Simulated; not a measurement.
# C4N4Ni ([Ni(CN)4]2-): the cost of one run

Method: the settings change from run to run; program: unnamed code, Gaussian basis.

### 1 The geometry

The structure was relaxed beforehand with PBE-D4/def2-SVPD.

9 atoms, charge -2, spin multiplicity 1.

Atoms are counted from 1 here; the program's logs count them from 0.

Bond lengths: Ni1–C2 1.875 Å, Ni1–C4 1.875 Å, Ni1–C6 1.875 Å, Ni1–C8 1.875 Å, C2–N3 1.183 Å, C4–N5 1.183 Å, C6–N7 1.183 Å, C8–N9 1.183 Å. Angles: C2–Ni1–C4 90.0°, C2–Ni1–C6 179.9°, C2–Ni1–C8 90.0°, C4–Ni1–C6 90.0°, C4–Ni1–C8 179.9°, C6–Ni1–C8 90.0°, Ni1–C2–N3 179.9°, Ni1–C4–N5 179.9°, Ni1–C6–N7 180.0°, Ni1–C8–N9 179.9°.

### 2 SVWN5/def2-TZVP

Set apart from the defaults: charge -1, multiplicity 2, atoms shaken by 0.03 Å, a grid of angular degree 11.

Contents of in.yaml:

```yaml
crystal:
  periodic: [false, false, false]
  atoms:
    - {symbol: Ni, position_ang: [0.019674, 0.014681, -0.025588]}
    - {symbol: C, position_ang: [1.921317, 0.027227, -0.045321]}
    - {symbol: N, position_ang: [3.048055, 0.017312, 0.005416]}
    - {symbol: C, position_ang: [-0.007950, 1.870794, 0.024232]}
    - {symbol: N, position_ang: [0.014080, 3.018699, 0.059377]}
    - {symbol: C, position_ang: [-1.853026, 0.025836, 0.039673]}
    - {symbol: N, position_ang: [-3.065822, -0.062160, 0.059234]}
    - {symbol: C, position_ang: [-0.015838, -1.856168, -0.012413]}
    - {symbol: N, position_ang: [-0.015365, -3.063387, -0.092416]}
basis:
  gaussian: {orbitals: def2-TZVP, final_grid: {core_spheres: 5, valence_spheres: 4, degree: 11}}
total_charge: -1
magnetization: {spin_polarized: true, initial_magnetization: 1}
hamiltonian: {xc: {name: SVWN5}}
output: {forces: true}
```

Command:

```console
> dft run in.yaml --threads 4 --pin off --events-out ev --progress --plain --max-ram 8704MiB
```

**Question.** How long does this run take on 4 threads of Arm Neoverse V2, shared host, and how much memory does it need?

About 30 s, with a peak of 1.2 GiB.
